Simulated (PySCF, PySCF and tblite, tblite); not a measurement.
# C₂H₈GeN₂: a scan of pyramidal angle, part 2 of 4

PySCF and tblite. Atoms count from 0.

## 8. Shieldings, coordinate held at -20.5: PBE/pcSseg-1

What the job is given:

```
{"job": {"kind": "nmr", "xc": "PBE", "basis": "pcSseg-1", "every": 1, "pop": false}, "charge": 0, "multiplicity": 1}
C      2.151875     0.040265    -0.002499
C      1.161095    -0.142955     0.851833
Ge    -0.751559     0.146525     0.444029
N     -0.982601     1.442326    -0.786118
N     -1.675190    -1.294148    -0.195696
H      1.973138     0.388137    -1.009288
H      3.186446    -0.138106     0.253743
H      1.389022    -0.493347     1.850382
H     -1.487621     0.512972     1.712741
H     -1.591869     1.265090    -1.566889
H     -0.218678     2.037339    -1.058164
H     -1.307739    -1.707074    -1.042636
H     -1.828567    -2.040434     0.467555
```

Standard output:

```text
coarse grid: 47792 points
cycle   1  E = -2266.5252181322  dE = -2.554e-01  |g| = 1.341e+00  |ddm| = 3.397e+00
cycle   2  E = -2266.0811925166  dE =  4.440e-01  |g| = 1.994e+00  |ddm| = 2.346e+00
cycle   3  E = -2266.7110608894  dE = -6.299e-01  |g| = 3.250e-01  |ddm| = 1.888e+00
cycle   4  E = -2266.7325789298  dE = -2.152e-02  |g| = 1.166e-01  |ddm| = 3.613e-01
cycle   5  E = -2266.7348057588  dE = -2.227e-03  |g| = 4.556e-02  |ddm| = 1.310e-01
cycle   6  E = -2266.7352721960  dE = -4.664e-04  |g| = 1.820e-02  |ddm| = 4.612e-02
cycle   7  E = -2266.7353624040  dE = -9.021e-05  |g| = 2.987e-03  |ddm| = 1.799e-02
cycle   8  E = -2266.7353644567  dE = -2.053e-06  |g| = 1.513e-03  |ddm| = 3.706e-03
final grid: 100416 points
cycle   9  E = -2266.7353905802  dE =  1.684e-06  |g| = 3.183e-03  |ddm| = 4.468e-03
cycle  10  E = -2266.7353818776  dE =  8.703e-06  |g| = 7.003e-03  |ddm| = 8.192e-03
cycle  11  E = -2266.7353927651  dE = -1.089e-05  |g| = 4.586e-04  |ddm| = 5.676e-03
cycle  12  E = -2266.7353928156  dE = -5.054e-08  |g| = 1.025e-04  |ddm| = 4.291e-04
cycle  13  E = -2266.7353928182  dE = -2.628e-09  |g| = 1.775e-05  |ddm| = 8.647e-05
cycle  14  E = -2266.7353928183  dE = -6.094e-11  |g| = 3.288e-06  |ddm| = 1.785e-05
converged SCF energy = -2266.7353928183

GIAO shielding tensors (ppm)
atom      isotropic    diamagn.    paramagn.     s11        s22        s33       span
  0 C       48.587     254.940    -206.353    -69.446     50.353    164.853    234.299
  1 C       31.050     260.646    -229.596    -83.308     22.628    153.829    237.137
  2 Ge    1267.977    2755.569   -1487.592   1220.220   1233.233   1350.478    130.258
  3 N      265.034     319.682     -54.648    205.821    274.676    314.604    108.784
  4 N      242.766     318.821     -76.055    205.118    260.175    263.005     57.888
  5 H       25.623      33.503      -7.880     21.897     24.463     30.510      8.613
  6 H       25.288      29.172      -3.884     22.496     24.724     28.644      6.148
  7 H       24.965      32.011      -7.046     22.287     24.823     27.785      5.498
  8 H       26.169      28.749      -2.579     19.524     20.562     38.422     18.898
  9 H       31.938      31.853       0.085     23.729     28.085     43.999     20.270
 10 H       31.824      32.988      -1.164     23.355     27.529     44.588     21.233
 11 H       31.831      32.928      -1.097     24.602     28.029     42.861     18.259
 12 H       31.512      31.356       0.156     23.815     26.873     43.847     20.032
```

It took 19 s on 1 thread of INTEL XEON PLATINUM 8581C at 2.30GHz, shared host; peak memory 0.69 GiB.

In short: HOMO -5.43 eV, LUMO -1.25 eV; dipole 1.91 D.

## 9. Shieldings, coordinate held at 20.8: PBE/pcSseg-1

What the job is given:

```
{"job": {"kind": "nmr", "xc": "PBE", "basis": "pcSseg-1", "every": 1, "pop": false}, "charge": 0, "multiplicity": 1}
C      2.157935     0.030457     0.025503
C      1.159502    -0.154770     0.870359
Ge    -0.734186     0.142500     0.423023
N     -0.811133     1.265224    -0.986273
N     -1.674250    -1.301345    -0.168928
H      1.979314     0.388578    -0.976405
H      3.189206    -0.156836     0.288911
H      1.373322    -0.519577     1.867646
H     -1.493193     0.577771     1.668185
H     -1.677198     1.348283    -1.492930
H     -0.325189     2.146199    -0.967496
H     -1.354247    -1.673050    -1.052995
H     -1.758615    -2.072156     0.478441
```

Standard output:

```text
coarse grid: 47792 points
cycle   1  E = -2266.5277277769  dE = -2.524e-01  |g| = 1.341e+00  |ddm| = 3.393e+00
cycle   2  E = -2266.0704881385  dE =  4.572e-01  |g| = 2.006e+00  |ddm| = 2.308e+00
cycle   3  E = -2266.7127719236  dE = -6.423e-01  |g| = 3.267e-01  |ddm| = 1.871e+00
cycle   4  E = -2266.7350032177  dE = -2.223e-02  |g| = 1.171e-01  |ddm| = 3.593e-01
cycle   5  E = -2266.7371226938  dE = -2.119e-03  |g| = 4.833e-02  |ddm| = 1.306e-01
cycle   6  E = -2266.7376629385  dE = -5.402e-04  |g| = 1.836e-02  |ddm| = 4.863e-02
cycle   7  E = -2266.7377548641  dE = -9.193e-05  |g| = 2.935e-03  |ddm| = 1.852e-02
cycle   8  E = -2266.7377568811  dE = -2.017e-06  |g| = 1.444e-03  |ddm| = 3.744e-03
final grid: 100416 points
cycle   9  E = -2266.7377919750  dE =  1.351e-06  |g| = 2.897e-03  |ddm| = 3.875e-03
cycle  10  E = -2266.7377851366  dE =  6.838e-06  |g| = 6.232e-03  |ddm| = 7.401e-03
cycle  11  E = -2266.7377937931  dE = -8.656e-06  |g| = 4.288e-04  |ddm| = 5.121e-03
cycle  12  E = -2266.7377938355  dE = -4.247e-08  |g| = 1.064e-04  |ddm| = 4.100e-04
cycle  13  E = -2266.7377938384  dE = -2.899e-09  |g| = 1.802e-05  |ddm| = 8.952e-05
cycle  14  E = -2266.7377938385  dE = -8.004e-11  |g| = 2.837e-06  |ddm| = 2.052e-05
converged SCF energy = -2266.7377938385

GIAO shielding tensors (ppm)
atom      isotropic    diamagn.    paramagn.     s11        s22        s33       span
  0 C       47.298     254.761    -207.463    -70.859     46.874    165.878    236.737
  1 C       33.702     260.357    -226.655    -78.933     26.001    154.037    232.969
  2 Ge    1272.299    2755.440   -1483.141   1227.793   1245.221   1343.885    116.092
  3 N      261.887     318.229     -56.342    208.474    269.641    307.545     99.072
  4 N      245.220     318.912     -73.692    207.056    260.303    268.300     61.244
  5 H       25.345      33.018      -7.672     21.711     23.804     30.522      8.811
  6 H       25.262      29.053      -3.791     22.452     24.783     28.550      6.098
  7 H       25.118      31.942      -6.824     22.664     24.899     27.791      5.127
  8 H       25.891      28.660      -2.769     19.677     20.014     37.982     18.305
  9 H       31.693      31.106       0.587     23.263     27.950     43.865     20.602
 10 H       31.978      32.192      -0.214     23.691     27.316     44.927     21.236
 11 H       31.775      32.704      -0.929     24.334     28.214     42.778     18.444
 12 H       31.641      31.428       0.213     23.965     27.027     43.931     19.966
```

It took 19 s on 1 thread of INTEL XEON PLATINUM 8581C at 2.30GHz, shared host; peak memory 0.57 GiB.

This run: HOMO -5.50 eV, LUMO -1.17 eV; dipole 0.60 D.

## 10. Shieldings, coordinate held at -29: PBE/pcSseg-1

What the job is given:

```
{"job": {"kind": "nmr", "xc": "PBE", "basis": "pcSseg-1", "every": 1, "pop": false}, "charge": 0, "multiplicity": 1}
C      2.146546     0.044333    -0.004421
C      1.155234    -0.139172     0.849126
Ge    -0.759045     0.157820     0.449970
N     -1.019279     1.491176    -0.755206
N     -1.673017    -1.285488    -0.202233
H      1.972591     0.397863    -1.010357
H      3.179611    -0.141559     0.251674
H      1.381943    -0.495851     1.845458
H     -1.492503     0.507010     1.721349
H     -1.561632     1.226949    -1.564493
H     -0.198580     1.988456    -1.067550
H     -1.294895    -1.700405    -1.043566
H     -1.831040    -2.030985     0.460821
```

Standard output:

```text
coarse grid: 47792 points
cycle   1  E = -2266.5263190920  dE = -2.672e-01  |g| = 1.339e+00  |ddm| = 3.390e+00
cycle   2  E = -2266.0784886309  dE =  4.478e-01  |g| = 1.997e+00  |ddm| = 2.353e+00
cycle   3  E = -2266.7104411910  dE = -6.320e-01  |g| = 3.316e-01  |ddm| = 1.894e+00
cycle   4  E = -2266.7329062923  dE = -2.247e-02  |g| = 1.183e-01  |ddm| = 3.692e-01
cycle   5  E = -2266.7352152360  dE = -2.309e-03  |g| = 4.705e-02  |ddm| = 1.328e-01
cycle   6  E = -2266.7357126414  dE = -4.974e-04  |g| = 1.887e-02  |ddm| = 4.680e-02
cycle   7  E = -2266.7358105320  dE = -9.789e-05  |g| = 2.806e-03  |ddm| = 1.862e-02
cycle   8  E = -2266.7358124831  dE = -1.951e-06  |g| = 1.250e-03  |ddm| = 3.528e-03
final grid: 100416 points
cycle   9  E = -2266.7358098944  dE =  1.079e-06  |g| = 2.599e-03  |ddm| = 4.260e-03
cycle  10  E = -2266.7358042108  dE =  5.684e-06  |g| = 5.680e-03  |ddm| = 6.750e-03
cycle  11  E = -2266.7358113598  dE = -7.149e-06  |g| = 3.710e-04  |ddm| = 4.662e-03
cycle  12  E = -2266.7358113899  dE = -3.014e-08  |g| = 9.239e-05  |ddm| = 3.587e-04
cycle  13  E = -2266.7358113921  dE = -2.170e-09  |g| = 1.657e-05  |ddm| = 7.573e-05
cycle  14  E = -2266.7358113922  dE = -7.412e-11  |g| = 2.529e-06  |ddm| = 1.735e-05
converged SCF energy = -2266.7358113922

GIAO shielding tensors (ppm)
atom      isotropic    diamagn.    paramagn.     s11        s22        s33       span
  0 C       48.842     255.001    -206.159    -68.944     50.886    164.585    233.528
  1 C       30.799     260.814    -230.015    -83.923     22.227    154.091    238.014
  2 Ge    1263.930    2755.858   -1491.928   1211.920   1230.923   1348.945    137.025
  3 N      262.576     319.442     -56.866    205.888    271.688    310.153    104.265
  4 N      242.005     318.879     -76.874    205.322    259.789    260.903     55.581
  5 H       25.679      33.571      -7.892     21.937     24.559     30.543      8.606
  6 H       25.294      29.213      -3.918     22.511     24.695     28.677      6.166
  7 H       24.928      32.062      -7.134     22.198     24.757     27.829      5.631
  8 H       26.294      28.891      -2.597     19.674     20.695     38.514     18.840
  9 H       32.011      31.866       0.145     24.026     28.334     43.673     19.647
 10 H       31.732      32.994      -1.262     23.384     27.731     44.082     20.698
 11 H       31.842      33.043      -1.201     24.668     28.043     42.814     18.146
 12 H       31.469      31.403       0.066     23.744     26.844     43.818     20.074
```

Wall time 19 s (1 thread of INTEL XEON PLATINUM 8581C at 2.30GHz, shared host); peak memory 0.69 GiB.

This run: HOMO -5.53 eV, LUMO -1.29 eV; dipole 2.20 D.

## 11. Shieldings, coordinate held at -10.2: PBE/pcSseg-1

What the job is given:

```
{"job": {"kind": "nmr", "xc": "PBE", "basis": "pcSseg-1", "every": 1, "pop": false}, "charge": 0, "multiplicity": 1}
C      2.152038     0.039383     0.005059
C      1.163583    -0.145394     0.861602
Ge    -0.745369     0.137353     0.441732
N     -0.934994     1.385991    -0.828043
N     -1.675909    -1.298825    -0.192989
H      1.965726     0.384321    -1.000934
H      3.187876    -0.135366     0.257798
H      1.391709    -0.493947     1.861027
H     -1.490322     0.518573     1.705705
H     -1.616897     1.293304    -1.558773
H     -0.236383     2.072380    -1.045786
H     -1.315153    -1.709918    -1.043659
H     -1.830922    -2.045712     0.469044
```

Standard output:

```text
coarse grid: 47792 points
cycle   1  E = -2266.5243684137  dE = -2.447e-01  |g| = 1.343e+00  |ddm| = 3.402e+00
cycle   2  E = -2266.0807532916  dE =  4.436e-01  |g| = 1.995e+00  |ddm| = 2.340e+00
cycle   3  E = -2266.7112840945  dE = -6.305e-01  |g| = 3.213e-01  |ddm| = 1.886e+00
cycle   4  E = -2266.7323437633  dE = -2.106e-02  |g| = 1.155e-01  |ddm| = 3.566e-01
cycle   5  E = -2266.7344994646  dE = -2.156e-03  |g| = 4.490e-02  |ddm| = 1.297e-01
cycle   6  E = -2266.7349543650  dE = -4.549e-04  |g| = 1.771e-02  |ddm| = 4.605e-02
cycle   7  E = -2266.7350389778  dE = -8.461e-05  |g| = 3.136e-03  |ddm| = 1.760e-02
cycle   8  E = -2266.7350411780  dE = -2.200e-06  |g| = 1.642e-03  |ddm| = 3.834e-03
final grid: 100416 points
cycle   9  E = -2266.7350820127  dE =  1.966e-06  |g| = 3.435e-03  |ddm| = 4.579e-03
cycle  10  E = -2266.7350717692  dE =  1.024e-05  |g| = 7.571e-03  |ddm| = 8.749e-03
cycle  11  E = -2266.7350845446  dE = -1.278e-05  |g| = 5.339e-04  |ddm| = 6.082e-03
cycle  12  E = -2266.7350846163  dE = -7.166e-08  |g| = 1.051e-04  |ddm| = 4.860e-04
cycle  13  E = -2266.7350846190  dE = -2.724e-09  |g| = 1.994e-05  |ddm| = 9.472e-05
cycle  14  E = -2266.7350846190  dE = -7.185e-11  |g| = 3.688e-06  |ddm| = 1.922e-05
converged SCF energy = -2266.7350846190

GIAO shielding tensors (ppm)
atom      isotropic    diamagn.    paramagn.     s11        s22        s33       span
  0 C       48.291     254.893    -206.602    -69.991     49.615    165.248    235.239
  1 C       31.606     260.484    -228.878    -82.237     23.256    153.799    236.036
  2 Ge    1272.000    2755.380   -1483.381   1229.399   1235.073   1351.526    122.127
  3 N      266.491     319.820     -53.328    205.667    276.311    317.497    111.830
  4 N      243.268     318.787     -75.519    204.815    260.413    264.576     59.761
  5 H       25.547      33.416      -7.869     21.838     24.304     30.499      8.661
  6 H       25.286      29.141      -3.855     22.484     24.762     28.612      6.128
  7 H       25.003      31.956      -6.952     22.396     24.877     27.737      5.341
  8 H       26.048      28.625      -2.577     19.451     20.390     38.304     18.854
  9 H       31.893      31.803       0.090     23.470     27.960     44.248     20.778
 10 H       31.916      32.948      -1.032     23.350     27.399     44.999     21.649
 11 H       31.805      32.827      -1.022     24.531     28.013     42.871     18.340
 12 H       31.551      31.324       0.227     23.871     26.900     43.880     20.009
```

Wall time 19 s (1 thread of INTEL XEON PLATINUM 8581C at 2.30GHz, shared host); peak memory 0.57 GiB.

Key values: HOMO -5.36 eV, LUMO -1.22 eV; dipole 1.56 D.

## 12. Shieldings, coordinate held at 10.6: PBE/pcSseg-1

What the job is given:

```
{"job": {"kind": "nmr", "xc": "PBE", "basis": "pcSseg-1", "every": 1, "pop": false}, "charge": 0, "multiplicity": 1}
C      2.157102     0.032957     0.018855
C      1.159315    -0.149329     0.865062
Ge    -0.739271     0.142520     0.432214
N     -0.854564     1.299345    -0.931131
N     -1.676218    -1.298585    -0.171071
H      1.980171     0.389226    -0.984148
H      3.188463    -0.154623     0.281404
H      1.375638    -0.510174     1.863004
H     -1.486154     0.551310     1.692955
H     -1.661246     1.331838    -1.528271
H     -0.295355     2.129376    -1.005939
H     -1.349039    -1.676909    -1.049633
H     -1.771085    -2.065286     0.479558
```

Standard output:

```text
coarse grid: 47792 points
cycle   1  E = -2266.5257025036  dE = -2.418e-01  |g| = 1.343e+00  |ddm| = 3.401e+00
cycle   2  E = -2266.0767315661  dE =  4.490e-01  |g| = 1.999e+00  |ddm| = 2.314e+00
cycle   3  E = -2266.7123081969  dE = -6.356e-01  |g| = 3.212e-01  |ddm| = 1.870e+00
cycle   4  E = -2266.7336096276  dE = -2.130e-02  |g| = 1.151e-01  |ddm| = 3.545e-01
cycle   5  E = -2266.7356959343  dE = -2.086e-03  |g| = 4.546e-02  |ddm| = 1.288e-01
cycle   6  E = -2266.7361682014  dE = -4.723e-04  |g| = 1.775e-02  |ddm| = 4.696e-02
cycle   7  E = -2266.7362531274  dE = -8.493e-05  |g| = 3.098e-03  |ddm| = 1.773e-02
cycle   8  E = -2266.7362553086  dE = -2.181e-06  |g| = 1.601e-03  |ddm| = 3.859e-03
final grid: 100416 points
cycle   9  E = -2266.7362714360  dE =  1.765e-06  |g| = 3.280e-03  |ddm| = 4.237e-03
cycle  10  E = -2266.7362623249  dE =  9.111e-06  |g| = 7.154e-03  |ddm| = 8.299e-03
cycle  11  E = -2266.7362737450  dE = -1.142e-05  |g| = 5.144e-04  |ddm| = 5.768e-03
cycle  12  E = -2266.7362738104  dE = -6.539e-08  |g| = 1.114e-04  |ddm| = 4.764e-04
cycle  13  E = -2266.7362738135  dE = -3.098e-09  |g| = 1.957e-05  |ddm| = 9.764e-05
cycle  14  E = -2266.7362738136  dE = -1.000e-10  |g| = 3.392e-06  |ddm| = 2.019e-05
converged SCF energy = -2266.7362738136

GIAO shielding tensors (ppm)
atom      isotropic    diamagn.    paramagn.     s11        s22        s33       span
  0 C       47.768     254.776    -207.008    -70.400     47.947    165.756    236.156
  1 C       32.935     260.392    -227.457    -80.049     25.103    153.752    233.801
  2 Ge    1273.993    2755.322   -1481.329   1232.569   1241.476   1347.932    115.362
  3 N      265.007     319.141     -54.134    207.593    273.871    313.557    105.964
  4 N      244.771     318.920     -74.149    205.865    260.550    267.898     62.033
  5 H       25.416      33.154      -7.739     21.767     23.994     30.486      8.718
  6 H       25.276      29.078      -3.802     22.464     24.780     28.584      6.120
  7 H       25.103      31.960      -6.858     22.575     24.924     27.809      5.233
  8 H       25.915      28.566      -2.650     19.571     20.087     38.088     18.516
  9 H       31.763      31.432       0.332     23.216     27.908     44.167     20.951
 10 H       31.976      32.541      -0.566     23.497     27.291     45.140     21.643
 11 H       31.805      32.755      -0.949     24.416     28.165     42.835     18.420
 12 H       31.636      31.407       0.229     23.958     27.018     43.933     19.975
```

Wall time 18 s (1 thread of INTEL XEON PLATINUM 8581C at 2.30GHz, shared host); peak memory 0.69 GiB.

This run: HOMO -5.43 eV, LUMO -1.17 eV; dipole 0.91 D.

(Continued in part 3 of 4.)

Hardware used for the timed runs behind this: one thread of Intel Xeon Platinum 8581C. The machines were shared with other jobs.
